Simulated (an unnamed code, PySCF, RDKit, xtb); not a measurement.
**Solving C2H2BrF, step by step**

Only the formula C2H2BrF is given. Aim: find the structure of lowest free energy at 298.15 K, then its properties.

The funnel: GFN2-xTB relaxations, single points with a density functional, relaxations at B3LYP-D3(BJ)/def2-SVP, harmonic vibrations, and a last energy at a higher level. All values are calculated.

4 further runs of the same task are left out: 4 set aside as unsound or not needed.

## Step 1: Candidates

All bonding patterns within simple valence rules are listed by program: one Lewis structure each, at most two rings and one unusual centre or charged pair. That gives 9 candidates.

Candidates are built by distance geometry, with a force field where one applies, in up to four conformers (letters a to d). 2 starts with atoms placed at random are added, to find patterns that the rules miss.

## Step 2: Cheap relaxation of all starts

All 11 starts are relaxed the same way. One of them, c695a (enumerated, embedded by distance geometry and MMFF94), in full:

Input file start.xyz:

```xyz
6
c695a
C     -1.411257     0.772300    -0.483424
C     -0.150604     0.308255     0.078637
Br     1.273217     1.645862    -0.293945
F     -0.279771     0.217241     1.422187
H     -2.311352     1.070974    -0.894922
H      0.183579    -0.631817    -0.368579
```

The run is started by

```
xtb start.xyz --gfn 2 --opt
```

Standard output, cut to the lines that bear on the results:

```text
* xtb version 6.7.1
[...]
          :  # basis functions                  24          :
[...]
          :  # electrons                        24          :
[...]
          :  Hamiltonian                  GFN2-xTB          :
[...]
          :  net charge                          0          :
          :  unpaired electrons                  0          :
[...]
   *** convergence criteria satisfied after 18 iterations ***
[...]
   *** GEOMETRY OPTIMIZATION CONVERGED AFTER 36 ITERATIONS ***
[...]
   *** convergence criteria satisfied after 3 iterations ***
[...]
         ::                     SUMMARY                     ::
         :::::::::::::::::::::::::::::::::::::::::::::::::::::
         :: total energy             -14.019192802271 Eh    ::
         :: gradient norm              0.000875646404 Eh/a0 ::
         :: HOMO-LUMO gap              5.839190233767 eV    ::
         ::.................................................::
         :: SCC energy               -14.183121619252 Eh    ::
         :: -> isotropic ES            0.016670603163 Eh    ::
         :: -> anisotropic ES          0.001975650816 Eh    ::
         :: -> anisotropic XC          0.004312239572 Eh    ::
         :: -> dispersion             -0.002403793705 Eh    ::
         :: repulsion energy           0.163928816981 Eh    ::
         :: add. restraining           0.000000000000 Eh    ::
         :: total charge               0.000000000000 e     ::
         :::::::::::::::::::::::::::::::::::::::::::::::::::::
[...]
        12        2.0000           -0.4225865             -11.4992 (HOMO)
        13                         -0.2080002              -5.6600 (LUMO)
[...]
     #   Z          covCN         q      C6AA      α(0)
     1   6 C        1.909    -0.142    35.105     9.569
     2   6 C        1.766     0.164    27.294     8.447
     3  35 Br       0.872    -0.287   192.940    22.396
     4   9 F        0.785    -0.124    10.484     3.825
     5   1 H        0.928     0.125     1.577     1.964
     6   1 H        0.872     0.265     0.827     1.424
[...]
     #   Z sym  total        # sym  WBO       # sym  WBO       # sym  WBO
 ---------------------------------------------------------------------------
     1   6 C    3.959 --     2 C    2.782     5 H    0.961     4 F    0.186
     2   6 C    3.880 --     1 C    2.782     4 F    1.067
     3  35 Br   0.922 --     6 H    0.899
     4   9 F    1.267 --     2 C    1.067     1 C    0.186
     5   1 H    0.984 --     1 C    0.961
     6   1 H    0.930 --     3 Br   0.899
 ---------------------------------------------------------------------------
[...]
molecular dipole:
                 x           y           z       tot (Debye)
 q only:       -0.927       0.091      -0.021
   full:       -1.249       0.029       0.145       3.196
molecular quadrupole (traceless):
[...]
          | TOTAL ENERGY              -14.019192802271 Eh   |
          | GRADIENT NORM               0.000875646404 Eh/α |
          | HOMO-LUMO GAP               5.839190233767 eV   |
           -------------------------------------------------
[...]
```

## Step 3: What the search left

11 of the 11 relaxations converged; 1 ended on a minimum already found. 10 distinct structures remain:

| label | start | SMILES after | spin | energy (kcal/mol) | note |
| --- | --- | --- | --- | --- | --- |
| c420a | drawn | F/C=C/Br | singlet | 0.0 |  |
| c899a | drawn | C=C(F)Br | singlet | 0.2 |  |
| c115a | drawn and random | F/C=C\Br | singlet | 2.3 |  |
| c962 | random | Br.C#CF | singlet | 36.0 | fell apart |
| c695a | drawn | Br.C#CF | singlet | 36.1 | fell apart |
| c832a | drawn | FC[C]Br | singlet | 53.1 |  |
| c982a | drawn | F[C]CBr | singlet | 57.2 |  |
| c844a | drawn | F/C=C\Br | triplet | 76.1 | bonds changed |
| c861a | drawn | [Br].[CH2][C][F] ‡ | triplet | 80.9 | fell apart |
| c767a | drawn | FC[C]Br | triplet | 84.0 |  |

‡ marks the bonded skeleton alone, with all bonds drawn single: no Lewis structure was assigned that passes a check against the bond lengths.

GFN2-xTB has no spin polarisation, so it can't rank spin states and is rough for open shells.

## Step 4: Second filter: single points

A choice of the minima (the low ones first, few conformers of a pattern, up to a cap) and the lowest that fell apart get a single point at r2SCAN-D4/def2-SVP on the tight-binding geometry, and one at HF/STO-3G for comparison. The lowest singlets are also tried as triplets at the same geometry (label ending in t). The first, c420a:

Input file input.yaml:

```yaml
crystal:
  periodic: [false, false, false]
  atoms:
    - {symbol: C, position_ang: [-0.973062, 0.820441, -0.462086]}
    - {symbol: C, position_ang: [-0.062492, 0.282377, 0.328836]}
    - {symbol: Br, position_ang: [1.698621, 0.023524, -0.259087]}
    - {symbol: F, position_ang: [-2.226236, 1.002722, -0.036489]}
    - {symbol: H, position_ang: [-0.819277, 1.153812, -1.477816]}
    - {symbol: H, position_ang: [-0.263377, -0.038751, 1.337925]}
basis:
  gaussian:
    orbitals: def2-SVP
hamiltonian:
  xc: {name: r2SCAN}
  dispersion: d4
scf:
  lower_state_search: off
```

The run is started by

```
dft run input.yaml --threads 2 --pin off --max-ram 4350MiB --events-out events.jsonl --progress --plain --runs-dir runs
```

Standard output, cut to the lines that bear on the results:

```text
Warning: RAYON_NUM_THREADS=2 ignored (pool sized by the plan → 2); use --threads N
Functional definition: r2SCAN
  name "r2SCAN"
[...]
925 factors; their error is unknown
[...]
mean field -74853.84288982 eV, -2750.8279884438 hartree, gradient 8.0e-6 eV, S^2 0.000000; 0 other end points of the search recorded, 0 dependent functions left out
reference -74853.84289598 eV, -2750.8279886703 hartree; 29, 29 occupied and 55, 55 virtual orbitals, 925 factors
Total energy: -74853.86744287 eV, -2750.8288907517 hartree
Checks for a lower state left out: stability, starts, cluster_reference, orbital_swaps, neighbouring_geometries, increment
```

It took 0.64 s on 2 threads of Intel Xeon 6975P-C (Granite Rapids), shared host.

Relative energies in kcal/mol, each column from its lowest structure that stays in one piece:

| label | SMILES | spin | GFN2-xTB | HF/STO-3G | r2SCAN-D4/def2-SVP |
| --- | --- | --- | --- | --- | --- |
| c899a | C=C(F)Br | singlet | 0.2 | 0.0 | 0.0 |
| c115a | F/C=C\Br | singlet | 2.3 | 2.4 | 1.2 |
| c420a | F/C=C/Br | singlet | 0.0 | 2.9 | 2.3 |
| c962 | Br.C#CF | singlet | 36.0 | 63.4 | 50.4 |
| c832a | FC[C]Br | singlet | 53.1 | 63.6 | 62.2 |
| c115at | F/C=C\Br | triplet | – | – | 96.3 |
| c899at | C=C(F)Br | triplet | – | – | 96.9 |

## Step 5: Relaxing the best candidates

3 candidates are relaxed at B3LYP-D3(BJ)/def2-SVP (chosen among the lowest in one piece). The first, c899a:

Input file input.yaml:

```yaml
basis:
  gaussian: {orbitals: def2-SVP}
crystal:
  periodic: [false, false, false]
  atoms:
    - {symbol: C, position_ang: [-1.222775, 0.610896, -0.219365]}
    - {symbol: C, position_ang: [0.048936, 0.502370, 0.101703]}
    - {symbol: Br, position_ang: [1.495003, 1.101355, -0.959963]}
    - {symbol: F, position_ang: [0.468908, -0.055755, 1.234618]}
    - {symbol: H, position_ang: [-1.522044, 1.066265, -1.143449]}
    - {symbol: H, position_ang: [-1.984652, 0.241262, 0.443885]}
scf: {lower_state_search: "off"}
hamiltonian: {xc: {name: B3LYP}, dispersion: d3bj}
relax: {f_tol: 0.003}
```

The run is started by

```
dft run input.yaml --threads 2 --pin off --max-ram 4350MiB --events-out events.jsonl --progress --plain --runs-dir runs
```

Standard output, cut to the lines that bear on the results:

```text
Warning: RAYON_NUM_THREADS=2 ignored (pool sized by the plan → 2); use --threads N
[...]
Functional definition: B3LYP
  name "B3LYP"
[...]
912 factors; integrals over basis functions are off by at most 2.9e-4 eV
[...]
mean field -74857.33558493 eV, -2750.9563426216 hartree, gradient 2.1e-6 eV, S^2 0.000000; 0 other end points of the search recorded, 0 dependent functions left out
[...]
reference -74857.33578148 eV, -2750.9563498447 hartree; 29, 29 occupied and 55, 55 virtual orbitals, 912 factors
relax step   1: F+E_penalty+E_count = -74857.53737070 eV  Δ(F+E_penalty+E_count) = +0.000e0 eV  max|allowed force component| = 7.842e-1 eV/Å  Δτ_max = 0.0000 Å  (14 SCF iters, accepted)
[...]
relax step   5: F+E_penalty+E_count = -74857.55357838 eV  Δ(F+E_penalty+E_count) = -5.676e-5 eV  max|allowed force component| = 3.192e-2 eV/Å  Δτ_max = 0.0057 Å  (22 SCF iters, accepted)
[...]
relax step   6: F+E_penalty+E_count = -74857.55367124 eV  Δ(F+E_penalty+E_count) = -9.287e-5 eV  max|allowed force component| = 2.115e-3 eV/Å  Δτ_max = 0.0028 Å  (14 SCF iters, accepted)
Total energy: -74857.55386862 eV, -2750.9643643994 hartree
Atom 0 at    -1.226762     0.612462    -0.223618 Å, force     0.002115     0.000024    -0.000251 eV/Å
Atom 1 at     0.055725     0.499788     0.105693 Å, force    -0.001480     0.001097    -0.001419 eV/Å
Atom 2 at     1.498965     1.102613    -0.961851 Å, force     0.001648    -0.000222     0.000462 eV/Å
Atom 3 at     0.466271    -0.056756     1.237219 Å, force    -0.000693    -0.000270     0.000056 eV/Å
Atom 4 at    -1.524133     1.076005    -1.162211 Å, force    -0.001584    -0.000249     0.000229 eV/Å
Atom 5 at    -1.986691     0.232281     0.462197 Å, force    -0.000006    -0.000379     0.000922 eV/Å
Dipole moment:    -0.208865     0.046303    -0.108755 e Å
Checks for a lower state left out: stability, starts, cluster_reference, orbital_swaps, neighbouring_geometries, increment
```

Wall time 5.7 s (2 threads of Intel Xeon 6975P-C (Granite Rapids), shared host).

Energy change by step (eV): 0.0000, -0.0148, -0.0161, -0.0162, -0.0162, -0.0163.

After the run. Bond lengths: C1–C2 1.329 Å, C2–Br3 1.894 Å, C2–F4 1.326 Å, C1–H5 1.088 Å, C1–H6 1.092 Å. Angles: C1–C2–Br3 124.7°, C1–C2–F4 123.1°, Br3–C2–F4 112.3°, C2–C1–H5 120.9°, C2–C1–H6 119.1°, H5–C1–H6 120.0°.

## Step 6: Ranking at B3LYP-D3(BJ)/def2-SVP

| label | spin | r2SCAN-D4/def2-SVP (kcal/mol) | B3LYP-D3(BJ)/def2-SVP, relaxed (kcal/mol) | time |
| --- | --- | --- | --- | --- |
| c899a | singlet | 0.0 | 0.0 | 5.7 s |
| c115a | singlet | 1.2 | 0.6 | 6 s |
| c420a | singlet | 2.3 | 1.5 | 5.7 s |

c899a: Bond lengths: C1–C2 1.329 Å, C2–Br3 1.894 Å, C2–F4 1.326 Å, C1–H5 1.088 Å, C1–H6 1.092 Å. Angles: C1–C2–Br3 124.7°, C1–C2–F4 123.1°, Br3–C2–F4 112.3°, C2–C1–H5 120.9°, C2–C1–H6 119.1°, H5–C1–H6 120.0°.

c115a: Bond lengths: C1–C2 1.332 Å, C2–Br3 1.884 Å, C1–F4 1.329 Å, C1–H5 1.094 Å, C2–H6 1.090 Å. Angles: C1–C2–Br3 123.2°, C2–C1–F4 123.7°, C1–C2–H6 121.0°, Br3–C2–H6 115.9°, C2–C1–H5 122.6°, F4–C1–H5 113.7°.

c420a: Bond lengths: C1–C2 1.331 Å, C2–Br3 1.887 Å, C1–F4 1.335 Å, C1–H5 1.094 Å, C2–H6 1.091 Å. Angles: C1–C2–Br3 121.7°, C2–C1–F4 121.1°, C1–C2–H6 122.5°, Br3–C2–H6 115.8°, C2–C1–H5 125.2°, F4–C1–H5 113.7°.

## Step 7: Are they minima? Harmonic frequencies

The lowest few in one piece go on as finalists. Harmonic vibrations at B3LYP-D3(BJ)/def2-SVP test each finalist and give the zero-point energy and the thermal terms. The first, c899a:

Input file input.yaml:

```yaml
crystal:
  periodic: [false, false, false]
  atoms:
    - {symbol: C, position_ang: [-1.226762, 0.612462, -0.223618]}
    - {symbol: C, position_ang: [0.055725, 0.499788, 0.105693]}
    - {symbol: Br, position_ang: [1.498965, 1.102613, -0.961851]}
    - {symbol: F, position_ang: [0.466271, -0.056756, 1.237219]}
    - {symbol: H, position_ang: [-1.524133, 1.076005, -1.162211]}
    - {symbol: H, position_ang: [-1.986691, 0.232281, 0.462197]}
basis:
  gaussian: {orbitals: def2-SVP}
scf: {lower_state_search: "off"}
phonons: {}
hamiltonian: {xc: {name: B3LYP}, dispersion: d3bj}
```

The run is started by

```
dft run input.yaml --threads 2 --pin off --max-ram 4350MiB --events-out events.jsonl --progress --plain --runs-dir runs
```

Standard output, cut to the lines that bear on the results:

```text
Warning: RAYON_NUM_THREADS=2 ignored (pool sized by the plan → 2); use --threads N
[... 2 set-up lines as earlier in the session ...]
[...]
912 factors; integrals over basis functions are off by at most 3.0e-4 eV
[...]
mean field -74857.35222272 eV, -2750.9569540492 hartree, gradient 2.1e-6 eV, S^2 0.000000; 0 other end points of the search recorded, 0 dependent functions left out
[...]
reference -74857.35241999 eV, -2750.9569612989 hartree; 29, 29 occupied and 55, 55 virtual orbitals, 912 factors
[...]
912 factors; integrals over basis functions are off by at most 3.0e-4 eV
mean field -74857.35194799 eV, -2750.9569439531 hartree, gradient 1.8e-6 eV, S^2 0.000000; 0 other end points of the search recorded, 0 dependent functions left out
[...]
reference -74857.35214528 eV, -2750.9569512034 hartree; 29, 29 occupied and 55, 55 virtual orbitals, 912 factors
[...]
reference -74857.35236271 eV, -2750.9569591938 hartree; 29, 29 occupied and 55, 55 virtual orbitals, 912 factors
Total energy: -74857.55386847 eV, -2750.9643643937 hartree
Atom 0 at    -1.226762     0.612462    -0.223618 Å, force     0.002132     0.000022    -0.000253 eV/Å
Atom 1 at     0.055725     0.499788     0.105693 Å, force    -0.001475     0.001092    -0.001403 eV/Å
Atom 2 at     1.498965     1.102613    -0.961851 Å, force     0.001647    -0.000223     0.000465 eV/Å
Atom 3 at     0.466271    -0.056756     1.237219 Å, force    -0.000698    -0.000263     0.000039 eV/Å
Atom 4 at    -1.524133     1.076005    -1.162211 Å, force    -0.001590    -0.000244     0.000220 eV/Å
Atom 5 at    -1.986691     0.232281     0.462197 Å, force    -0.000017    -0.000383     0.000933 eV/Å
Dipole moment:    -0.208865     0.046304    -0.108756 e Å
Vibrations: 326.39 364.46 499.95 615.05 719.16 857.13 958.92 1197.02 1380.82 1721.21 3175.07 3292.03 cm⁻¹, zero-point energy 0.936527 eV
Checks for a lower state left out: stability, starts, cluster_reference, orbital_swaps, neighbouring_geometries, increment
```

Run time: 28 s. Hardware: 2 threads of Intel Xeon 6975P-C (Granite Rapids), shared host.

## Step 8: Thermal terms of the finalists

At 298.15 K and 1 atm, ideal gas, rigid rotor and harmonic oscillator:

```csv
label,SMILES,spin,point group,lowest mode (cm⁻¹),zero-point (kcal/mol),G − E (kcal/mol)
c899a,C=C(F)Br,singlet,Cs,326,21.6,3.8
c115a,F/C=C\Br,singlet,Cs,168,22.0,4.1
c420a,F/C=C/Br,singlet,Cs,243,21.8,4.0
```

## Step 9: The final energy

Each finalist gets a single point at CCSD(T)/def2-TZVP.

c899a, CCSD(T)/def2-TZVP:

Input file input.yaml:

```yaml
crystal:
  periodic: [false, false, false]
  atoms:
    - symbol: C
      position_ang: [-1.226762, 0.612462, -0.223618]
    - symbol: C
      position_ang: [0.055725, 0.499788, 0.105693]
    - symbol: Br
      position_ang: [1.498965, 1.102613, -0.961851]
    - symbol: F
      position_ang: [0.466271, -0.056756, 1.237219]
    - symbol: H
      position_ang: [-1.524133, 1.076005, -1.162211]
    - symbol: H
      position_ang: [-1.986691, 0.232281, 0.462197]
basis:
  gaussian: {orbitals: def2-TZVP}
correlation: {method: ccsd_t, frozen_orbitals: {F: 1, Br: 9, C: 1, H: 0}}
```

The run is started by

```
dft run input.yaml --threads 2 --pin off --max-ram 4350MiB --events-out events.jsonl --progress --plain --runs-dir runs
```

Standard output, cut to the lines that bear on the results:

```text
Warning: RAYON_NUM_THREADS=2 ignored (pool sized by the plan → 2); use --threads N
Functional definition: HF
  name "HF"
[...]
1041 factors; integrals over basis functions are off by at most 1.1e-3 eV
[...]
mean field -74798.31468760 eV, -2748.7873646505 hartree, gradient 1.3e-6 eV, S^2 0.000000; 0 other end points of the search recorded, 0 dependent functions left out
12 core orbitals not correlated: weight in the atoms' cores, before any rotation towards them, 1.000 or more for the frozen orbitals, at most 0.000 for the correlated occupied ones
reference -74798.31468760 eV, -2748.7873646505 hartree; 17, 17 occupied and 124, 124 virtual orbitals, 1041 factors
second order -22.81855030 eV of doubles, -0.00000000 eV of singles
cycle   1  -22.63956872 eV  change    1.8e-1 eV  update   1.0e-1
[...]
cycle   9  -23.28169039 eV  change   -6.0e-6 eV  update   1.8e-5
perturbative correction -0.91788144 eV, -0.0337315207 hartree
Total energy: -74822.51425943 eV, -2749.6766825122 hartree
```

Run time: 14 s. Hardware: 2 threads of Intel Xeon 6975P-C (Granite Rapids), shared host; peak memory 1.2 GiB.

## Step 10: c115a at CCSD(T)/def2-TZVP

Input file input.yaml:

```yaml
crystal:
  periodic: [false, false, false]
  atoms:
    - {symbol: C, position_ang: [-1.080333, 0.835249, -0.310154]}
    - {symbol: C, position_ang: [-0.026540, 0.102295, 0.044194]}
    - {symbol: Br, position_ang: [1.597038, 0.850207, 0.639170]}
    - {symbol: F, position_ang: [-1.097834, 2.163547, -0.281662]}
    - {symbol: H, position_ang: [-2.019414, 0.391013, -0.654593]}
    - {symbol: H, position_ang: [-0.061577, -0.986132, 0.003344]}
basis:
  gaussian:
    orbitals: def2-TZVP
correlation:
  method: ccsd_t
  frozen_orbitals: {F: 1, Br: 9, C: 1, H: 0}
```

The run is started by

```
dft run input.yaml --threads 2 --pin off --max-ram 4350MiB --events-out events.jsonl --progress --plain --runs-dir runs
```

Standard output, cut to the lines that bear on the results:

```text
Warning: RAYON_NUM_THREADS=2 ignored (pool sized by the plan → 2); use --threads N
[... 2 set-up lines as earlier in the session ...]
[...]
1041 factors; integrals over basis functions are off by at most 1.3e-3 eV
[...]
mean field -74798.33734194 eV, -2748.7881971823 hartree, gradient 2.4e-6 eV, S^2 0.000000; 0 other end points of the search recorded, 0 dependent functions left out
12 core orbitals not correlated: weight in the atoms' cores, before any rotation towards them, 1.000 or more for the frozen orbitals, at most 0.000 for the correlated occupied ones
reference -74798.33734194 eV, -2748.7881971823 hartree; 17, 17 occupied and 124, 124 virtual orbitals, 1041 factors
second order -22.74683587 eV of doubles, -0.00000000 eV of singles
cycle   1  -22.59854536 eV  change    1.5e-1 eV  update   1.0e-1
[...]
cycle   9  -23.23292404 eV  change   -1.1e-5 eV  update   2.0e-5
perturbative correction -0.90558278 eV, -0.0332795535 hartree
Total energy: -74822.47584877 eV, -2749.6752709465 hartree
```

It took 8.7 s on 2 threads of Intel Xeon 6975P-C (Granite Rapids), shared host; peak memory 0.94 GiB.

For c420a the log finds that unrestricted Hartree-Fock orbitals lie lower, a sign to watch the closed-shell reference there.

## Step 11: Free energies and the winner

Energies in kcal/mol from c899a; G adds the thermal terms to the CCSD(T)/def2-TZVP energy. The columns left of the relaxed level are at the tight-binding geometries.

```csv
label,SMILES,spin,GFN2-xTB,HF/STO-3G,r2SCAN-D4/def2-SVP,B3LYP-D3(BJ)/def2-SVP,HF/def2-TZVP,MP2/def2-TZVP,CCSD(T)/def2-TZVP,G,share at equilibrium,T1
c899a,C=C(F)Br,singlet,0.0,0.0,0.0,0.0,0.0,0.0,0.0,0.0,83.6 %,0.010
c115a,F/C=C\Br,singlet,2.2,2.4,1.2,0.6,-0.5,1.1,0.9,1.2,11.9 %,0.010
c420a,F/C=C/Br,singlet,-0.2,2.9,2.3,1.5,0.1,2.0,1.6,1.7,4.4 %,0.010
```

Lowest found: c899a, `C=C(F)Br`, a singlet of point group Cs. Bond lengths: C1–C2 1.329 Å, C2–Br3 1.894 Å, C2–F4 1.326 Å, C1–H5 1.088 Å, C1–H6 1.092 Å. Angles: C1–C2–Br3 124.7°, C1–C2–F4 123.1°, Br3–C2–F4 112.3°, C2–C1–H5 120.9°, C2–C1–H6 119.1°, H5–C1–H6 120.0°.

```xyz
6

C    -1.2268    0.6125   -0.2236
C     0.0557    0.4998    0.1057
Br    1.4990    1.1026   -0.9619
F     0.4663   -0.0568    1.2372
H    -1.5241    1.0760   -1.1622
H    -1.9867    0.2323    0.4622
```

## Step 12: Density, orbitals and dipole (PBE0/def2-TZVPD)

Input file input.yaml:

```yaml
crystal:
  periodic: [false, false, false]
  atoms:
    - symbol: C
      position_ang: [-1.226762, 0.612462, -0.223618]
    - symbol: C
      position_ang: [0.055725, 0.499788, 0.105693]
    - symbol: Br
      position_ang: [1.498965, 1.102613, -0.961851]
    - symbol: F
      position_ang: [0.466271, -0.056756, 1.237219]
    - symbol: H
      position_ang: [-1.524133, 1.076005, -1.162211]
    - symbol: H
      position_ang: [-1.986691, 0.232281, 0.462197]
basis:
  gaussian:
    orbitals: def2-TZVPD
hamiltonian:
  xc: pbe0
output: {forces: true, orbitals: {seedname: orbitals}}
```

The run is started by

```
dft run input.yaml --threads 2 --pin off --max-ram 4350MiB --events-out events.jsonl --progress --plain --runs-dir runs
```

Standard output, cut to the lines that bear on the results:

```text
Warning: RAYON_NUM_THREADS=2 ignored (pool sized by the plan → 2); use --threads N
Functional definition: PBE0
  name "PBE0"
[...]
1119 factors; their error is unknown
[...]
mean field -74857.61584596 eV, -2750.9666420247 hartree, gradient 6.7e-5 eV, S^2 0.000000; 0 other end points of the search recorded, 0 dependent functions left out
[...]
reference -74857.61588344 eV, -2750.9666434020 hartree; 29, 29 occupied and 160, 160 virtual orbitals, 1119 factors
Total energy: -74857.61588344 eV, -2750.9666434020 hartree
Atom 0 at    -1.226762     0.612462    -0.223618 Å, force     0.369731    -0.058316     0.145462 eV/Å
Atom 1 at     0.055725     0.499788     0.105693 Å, force    -0.370662     0.137714    -0.301550 eV/Å
Atom 2 at     1.498965     1.102613    -0.961851 Å, force    -0.297455    -0.143817     0.258496 eV/Å
Atom 3 at     0.466271    -0.056756     1.237219 Å, force    -0.052007     0.095700    -0.193427 eV/Å
Atom 4 at    -1.524133     1.076005    -1.162211 Å, force     0.125554    -0.144670     0.295538 eV/Å
Atom 5 at    -1.986691     0.232281     0.462197 Å, force     0.224839     0.113388    -0.204518 eV/Å
Dipole moment:    -0.248770     0.042679    -0.104944 e Å
```

Wall time 2.6 s (2 threads of Intel Xeon 6975P-C (Granite Rapids), shared host).

(Part 1 of 2 ends here.)
